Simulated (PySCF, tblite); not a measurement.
# CH₅As: changes of charge, electronic excitations

Aim: compute the changes of charge, electronic excitations of CH₅As (`C[AsH2]`).

Programs: tblite 0.8.0 and PySCF 2.14.0, with routines of our own; each step states its level. All values are computed. Atoms count from 0.

## 1. The system as given

7 atoms, charge 0, multiplicity 1; geometry from: start built from the parent or by distance geometry.

## 2. Geometry optimisation with GFN2-xTB

Job settings and geometry (Å):

```
{"job": {"kind": "relax", "xc": "GFN2-xTB", "basis": "xTB"}, "charge": 0, "multiplicity": 1}
C     -0.834000    -0.130300    -0.001900
As     1.049400     0.136700    -0.296900
H     -1.351200     0.472400    -0.780800
H     -1.189400    -1.157700    -0.204700
H     -1.196900     0.242200     1.013300
H      1.583300     1.510500     0.133300
H      1.945500    -1.063900     0.083500
```

Started as:

```console
$ OMP_NUM_THREADS=1 python redox_run.py task.json out
```

This one command runs all jobs of the session in turn.

The program printed:

```text
step      E/eV     max force
  0    -190.03913    4.310
  1    -190.41100    3.373
  2    -190.93778    2.717
  3    -191.06547    1.480
  4    -191.19971    1.040
  5    -191.29614    1.400
  6    -191.37042    1.354
  7    -191.42028    0.839
  8    -191.44346    0.525
  9    -191.45618    0.520
 10    -191.47921    0.478
 11    -191.48979    0.346
 12    -191.49620    0.341
 13    -191.50390    0.328
 14    -191.50927    0.326
 15    -191.51268    0.184
 16    -191.51397    0.097
 17    -191.51449    0.077
 18    -191.51496    0.088
 19    -191.51545    0.088
 20    -191.51593    0.071
 21    -191.51636    0.066
 22    -191.51671    0.072
 23    -191.51704    0.070
 24    -191.51741    0.071
 25    -191.51793    0.090
 26    -191.51867    0.132
 27    -191.51964    0.135
 28    -191.52072    0.114
 29    -191.52196    0.123
 30    -191.52351    0.187
 31    -191.52520    0.207
 32    -191.52640    0.130
 33    -191.52687    0.048
 34    -191.52704    0.041
 35    -191.52719    0.053
 36    -191.52740    0.067
 37    -191.52763    0.051
 38    -191.52782    0.047
 39    -191.52792    0.028
 40    -191.52799    0.023
 41    -191.52804    0.022
 42    -191.52808    0.022
 43    -191.52813    0.017
 44    -191.52817    0.017
 45    -191.52818    0.007
```

Step by step: (not every step is listed)

```tsv
step	energy from step 0 (eV)	largest force (eV/Å)
0	0.0000	4.3102
1	-0.3719	3.3730
2	-0.8987	2.7166
3	-1.0263	1.4801
4	-1.1606	1.0401
5	-1.2570	1.3999
6	-1.3313	1.3541
7	-1.3811	0.8390
8	-1.4043	0.5245
11	-1.4507	0.3465
14	-1.4701	0.3257
17	-1.4754	0.0765
20	-1.4768	0.0709
23	-1.4779	0.0698
26	-1.4795	0.1324
29	-1.4828	0.1231
32	-1.4873	0.1304
35	-1.4881	0.0532
38	-1.4887	0.0472
40	-1.4889	0.0234
41	-1.4889	0.0216
42	-1.4889	0.0220
43	-1.4890	0.0171
44	-1.4890	0.0166
45	-1.4890	0.0073
```

Close pairs (by a distance rule), those that changed most:

```tsv
bond	before (Å)	after (Å)	change (Å)
C0–H4	1.141	1.088	-0.053
C0–As1	1.925	1.974	+0.049
As1–H6	1.546	1.502	-0.044
As1–H5	1.535	1.502	-0.033
C0–H2	1.112	1.090	-0.022
C0–H3	1.106	1.090	-0.016
```

The final coordinates are the input of the step that follows.

## 3. Infrared spectrum with GFN2-xTB

Job settings and geometry (Å):

```
{"job": {"kind": "ir", "xc": "GFN2-xTB", "basis": "xTB"}, "charge": 0, "multiplicity": 1}
C     -0.765278    -0.113574    -0.067543
As     1.109327     0.038142    -0.667709
H     -1.378298     0.611008    -0.603508
H     -1.142698    -1.108984    -0.301783
H     -0.868815     0.059929     1.001192
H      1.385692     1.290839     0.114275
H      1.666737    -0.767551     0.470920
```

The program printed:

```text
mode    cm-1     km/mol
  1     208.1      0.04
  2     568.1     71.30
  3     649.2      0.73
  4     685.8      6.96
  5     882.6     99.26
  6     906.4     72.62
  7    1017.1    148.79
  8    1312.1      2.37
  9    1456.9      0.69
 10    1464.8      2.03
 11    1922.4    962.72
 12    1933.1    563.59
 13    2981.8     43.38
 14    2987.2     24.23
 15    3002.7     23.72
ZPE 131.458  H(298)-E 144.390  G(298)-E 63.494 kJ/mol  S 271.32 J/(mol K)
```

The strongest bands and the atoms that carry them (share of the mass-weighted mode):

```tsv
cm⁻¹	km/mol	atoms
568	71.3	C0 62 %, As1 18 %
883	99.3	H4 33 %, H6 16 %, H5 16 %, C0 16 %
906	72.6	H3 22 %, H2 22 %, H5 18 %, H6 18 %
1017	148.8	H6 49 %, H5 49 %
1922	962.7	H5 57 %, H6 42 %
1933	563.6	H6 57 %, H5 42 %
2982	43.4	H3 48 %, H2 44 %
2987	24.2	H2 50 %, H3 46 %
```

## 4. Geometry optimisation at PBE0-D3(BJ)/def2-SVP

Settings changed since step 3:

```diff
@@ -1,2 +1,2 @@
-{"job": {"kind": "ir", "xc": "GFN2-xTB", "basis": "xTB"}, "charge": 0, "multiplicity": 1}
+{"job": {"xc": "PBE0", "basis": "def2-SVP", "d3": "d3bj", "grid": 1, "kind": "geom"}, "charge": 0, "multiplicity": 1}
 C     -0.765278    -0.113574    -0.067543
```

The program printed:

```text
step   0  E = -2276.34846585  max force = 0.009499
step   1  E = -2276.34929439  max force = 0.004274
step   2  E = -2276.34936278  max force = 0.000256
step   3  E = -2276.34936246  max force = 0.000042
optimisation converged
```

It took 9.2 s on 1 thread of Arm Neoverse N1, shared host.

Along the way:

```tsv
step	energy from step 0 (eV)	largest force component (eV/Å)
0	0.0000	0.4885
1	-0.0225	0.2198
2	-0.0244	0.0132
3	-0.0244	0.0022
```

Close pairs (by a distance rule), those that changed most:

```tsv
bond	before (Å)	after (Å)	change (Å)
As1–H6	1.502	1.527	+0.025
As1–H5	1.502	1.527	+0.024
C0–H4	1.088	1.097	+0.010
C0–H2	1.090	1.099	+0.009
C0–H3	1.090	1.099	+0.009
C0–As1	1.974	1.973	-0.001
```

The end geometry stands in the next job.

```tsv
at the end point	value
point group (found at 0.08 Å tolerance)	Cs
rotational constants (GHz, main isotopes)	64.787, 8.844, 8.806
dipole moment (D)	0.98
```

## 5. Harmonic vibrations (CH₅As): PBE0-D3(BJ)/def2-SVP

Job settings and geometry (Å):

```
{"job": {"xc": "PBE0", "basis": "def2-SVP", "d3": "d3bj", "grid": 2, "kind": "hessian"}, "charge": 0, "multiplicity": 1}
C     -0.773509    -0.108865    -0.055944
As     1.099364     0.031042    -0.660263
H     -1.375952     0.625018    -0.609624
H     -1.146438    -1.113024    -0.302430
H     -0.888308     0.066174     1.021173
H      1.404532     1.326539     0.087808
H      1.687013    -0.816968     0.465254
```

The program printed:

```text
coarse grid: 24872 points
cycle   1  E = -2276.3354045313  dE = -8.742e-01  |g| = 2.480e-01  |ddm| = 2.381e+00
cycle   2  E = -2276.3316664341  dE =  3.738e-03  |g| = 2.658e-01  |ddm| = 4.828e-01
cycle   3  E = -2276.3490248238  dE = -1.736e-02  |g| = 3.286e-02  |ddm| = 2.489e-01
cycle   4  E = -2276.3493579978  dE = -3.332e-04  |g| = 3.670e-03  |ddm| = 4.477e-02
cycle   5  E = -2276.3493622511  dE = -4.253e-06  |g| = 7.610e-04  |ddm| = 5.516e-03
final grid: 51144 points
cycle   6  E = -2276.3493537876  dE = -8.537e-08  |g| = 6.168e-04  |ddm| = 1.967e-03
cycle   7  E = -2276.3493538209  dE = -3.325e-08  |g| = 5.898e-04  |ddm| = 1.665e-03
cycle   8  E = -2276.3493539217  dE = -1.008e-07  |g| = 7.039e-05  |ddm| = 7.880e-04
cycle   9  E = -2276.3493539223  dE = -5.971e-10  |g| = 1.578e-06  |ddm| = 5.047e-05
cycle  10  E = -2276.3493539223  dE = -1.864e-11  |g| = 4.888e-07  |ddm| = 3.802e-06
converged SCF energy = -2276.3493539223

mode    cm-1
  1     200.5
  2     583.5
  3     652.6
  4     688.0
  5     924.4
  6     959.7
  7    1000.7
  8    1274.2
  9    1442.3
 10    1445.6
 11    2204.4
 12    2217.2
 13    3075.0
 14    3184.8
 15    3200.3
ZPE 137.889  H(298)-E 150.782  G(298)-E 69.865 kJ/mol  S 271.40 J/(mol K)
```

Wall time 54 s (1 thread of Arm Neoverse N1, shared host); peak memory 0.88 GiB.

Zero-point energy 137.89 kJ/mol (xTB gave 131.46).

## 6. Single point (CH₅As): wB97X-D3(BJ)/ma-def2-TZVP

Geometry: PBE0-D3(BJ)/def2-SVP.

Settings changed since step 5:

```diff
@@ -1,2 +1,2 @@
-{"job": {"xc": "PBE0", "basis": "def2-SVP", "d3": "d3bj", "grid": 2, "kind": "hessian"}, "charge": 0, "multiplicity": 1}
+{"job": {"kind": "sp", "xc": "wB97X", "basis": "ma-def2-TZVP", "d3": "d3bj", "grid": 2}, "charge": 0, "multiplicity": 1}
 C     -0.773509    -0.108865    -0.055944
```

The program printed:

```text
coarse grid: 24872 points
cycle   1  E = -2276.9504656922  dE = -8.786e-01  |g| = 3.694e-01  |ddm| = 1.769e+00
cycle   2  E = -2276.9587954407  dE = -8.330e-03  |g| = 2.948e-01  |ddm| = 2.793e-01
cycle   3  E = -2276.9646448283  dE = -5.849e-03  |g| = 2.169e-02  |ddm| = 1.299e-01
cycle   4  E = -2276.9648101393  dE = -1.653e-04  |g| = 5.974e-03  |ddm| = 3.297e-02
cycle   5  E = -2276.9648277770  dE = -1.764e-05  |g| = 1.472e-03  |ddm| = 9.688e-03
cycle   6  E = -2276.9648292590  dE = -1.482e-06  |g| = 4.290e-04  |ddm| = 3.872e-03
final grid: 51144 points
cycle   7  E = -2276.9648425736  dE = -9.720e-08  |g| = 2.625e-04  |ddm| = 1.050e-03
cycle   8  E = -2276.9648425915  dE = -1.791e-08  |g| = 1.956e-04  |ddm| = 4.362e-04
cycle   9  E = -2276.9648426016  dE = -1.011e-08  |g| = 3.113e-05  |ddm| = 1.382e-04
cycle  10  E = -2276.9648426028  dE = -1.185e-09  |g| = 1.150e-05  |ddm| = 1.419e-04
converged SCF energy = -2276.9648426028
```

Wall time 4.6 s (1 thread of Arm Neoverse N1, shared host).

## 7. Single point (CH5As+ (doublet)): wB97X-D3(BJ)/ma-def2-TZVP

Geometry: PBE0-D3(BJ)/def2-SVP, that of another charge or spin state.

Settings changed since step 6:

```diff
@@ -1,2 +1,2 @@
-{"job": {"kind": "sp", "xc": "wB97X", "basis": "ma-def2-TZVP", "d3": "d3bj", "grid": 2}, "charge": 0, "multiplicity": 1}
+{"job": {"kind": "sp", "xc": "wB97X", "basis": "ma-def2-TZVP", "d3": "d3bj", "grid": 2}, "charge": 1, "multiplicity": 2}
 C     -0.773509    -0.108865    -0.055944
```

The program printed:

```text
final grid: 51144 points
cycle   1  E = -2276.6012449188  dE = -2.846e-02  |g| = 1.469e-01  |ddm| = 4.084e-01
cycle   2  E = -2276.6043004152  dE = -3.055e-03  |g| = 1.400e-01  |ddm| = 1.800e-01
cycle   3  E = -2276.6074073624  dE = -3.107e-03  |g| = 8.447e-03  |ddm| = 5.884e-02
cycle   4  E = -2276.6074739092  dE = -6.655e-05  |g| = 2.758e-03  |ddm| = 1.252e-02
cycle   5  E = -2276.6074930093  dE = -1.910e-05  |g| = 1.514e-03  |ddm| = 8.355e-03
cycle   6  E = -2276.6074975220  dE = -4.513e-06  |g| = 7.249e-04  |ddm| = 2.530e-03
cycle   7  E = -2276.6075002868  dE = -2.765e-06  |g| = 4.290e-04  |ddm| = 2.559e-03
cycle   8  E = -2276.6075015034  dE = -1.217e-06  |g| = 1.969e-04  |ddm| = 2.185e-03
cycle   9  E = -2276.6075018154  dE = -3.120e-07  |g| = 7.668e-05  |ddm| = 1.355e-03
cycle  10  E = -2276.6075018502  dE = -3.478e-08  |g| = 2.725e-05  |ddm| = 4.498e-04
cycle  11  E = -2276.6075018531  dE = -2.902e-09  |g| = 1.048e-05  |ddm| = 1.070e-04
converged SCF energy = -2276.6075018531
```

Run time: 8.5 s. Hardware: 1 thread of Arm Neoverse N1, shared host.

## 8. Geometry optimisation with GFN2-xTB

This step treats CH5As+ (doublet), labelled `C[AsH2+]` (the label fixes atoms and charge, not where charge and spin sit).

Job settings and geometry (Å):

```
{"job": {"kind": "relax", "xc": "GFN2-xTB", "basis": "xTB"}, "charge": 1, "multiplicity": 2}
C     -0.757300    -0.115000    -0.061200
As     1.088600     0.039700    -0.683300
H     -1.358500     0.617400    -0.606400
H     -1.148900    -1.098400    -0.323000
H     -0.891500     0.062300     1.032500
H      1.393500     1.324800     0.079000
H      1.687400    -0.811100     0.454200
```

The program printed:

```text
step      E/eV     max force
  0    -177.31052    2.348
  1    -177.41179    1.741
  2    -177.55908    1.065
  3    -177.58828    0.815
  4    -177.63759    0.357
  5    -177.64204    0.280
  6    -177.64767    0.158
  7    -177.64983    0.137
  8    -177.65237    0.178
  9    -177.65412    0.193
 10    -177.65588    0.144
 11    -177.65724    0.139
 12    -177.65857    0.142
 13    -177.66000    0.117
 14    -177.66117    0.110
 15    -177.66167    0.051
 16    -177.66177    0.020
 17    -177.66180    0.016
 18    -177.66182    0.014
 19    -177.66185    0.013
 20    -177.66187    0.011
 21    -177.66187    0.006
```

Step by step:

```tsv
step	energy from step 0 (eV)	largest force (eV/Å)
0	0.0000	2.3479
1	-0.1013	1.7409
2	-0.2486	1.0652
3	-0.2778	0.8146
4	-0.3271	0.3574
5	-0.3315	0.2800
6	-0.3372	0.1579
7	-0.3393	0.1372
8	-0.3418	0.1785
9	-0.3436	0.1931
10	-0.3454	0.1445
11	-0.3467	0.1391
12	-0.3481	0.1424
13	-0.3495	0.1175
14	-0.3507	0.1105
15	-0.3511	0.0510
16	-0.3512	0.0205
17	-0.3513	0.0161
18	-0.3513	0.0136
19	-0.3513	0.0128
20	-0.3513	0.0106
21	-0.3513	0.0062
```

Distances of close pairs at the start and the end, largest changes first:

```tsv
bond	before (Å)	after (Å)	change (Å)
As1–H6	1.542	1.492	-0.049
As1–H5	1.525	1.492	-0.033
C0–H4	1.116	1.098	-0.018
C0–As1	1.954	1.958	+0.004
C0–H3	1.090	1.093	+0.002
C0–H2	1.093	1.093	-0.001
```

The next job starts from the end point, and lists it.

## 9. Harmonic vibrations with GFN2-xTB

Job settings and geometry (Å):

```
{"job": {"kind": "ir", "xc": "GFN2-xTB", "basis": "xTB"}, "charge": 1, "multiplicity": 2}
C     -0.837006    -0.120494    -0.078133
As     1.070971     0.065676    -0.477627
H     -1.424590     0.622763    -0.622369
H     -1.194321    -1.121829    -0.330179
H     -0.939458     0.045995     1.002100
H      1.514849     1.407887    -0.000126
H      1.822924    -0.880273     0.398154
```

The program printed:

```text
mode    cm-1     km/mol
  1     160.9      2.72
  2     503.9      5.84
  3     539.1      8.16
  4     555.5     17.78
  5     814.2     40.75
  6     843.8     71.83
  7     846.6     65.57
  8    1236.6     25.16
  9    1284.1     19.59
 10    1355.4     23.42
 11    1957.6     37.79
 12    1977.8    190.42
 13    2882.0     39.45
 14    2957.3     21.25
 15    2962.7      8.66
ZPE 124.875  H(298)-E 138.657  G(298)-E 54.623 kJ/mol  S 281.85 J/(mol K)
```

Which atoms move in the most intense modes:

```tsv
cm⁻¹	km/mol	atoms
814	40.8	H4 46 %, C0 14 %
844	71.8	H3 35 %, H2 35 %, C0 16 %
847	65.6	H5 48 %, H6 48 %
1237	25.2	H3 29 %, H2 29 %, H4 28 %, C0 12 %
1355	23.4	H3 45 %, H2 45 %
1958	37.8	H6 54 %, H5 45 %
1978	190.4	H5 53 %, H6 45 %
2882	39.5	H4 93 %
```

[end of part 1 of 2]
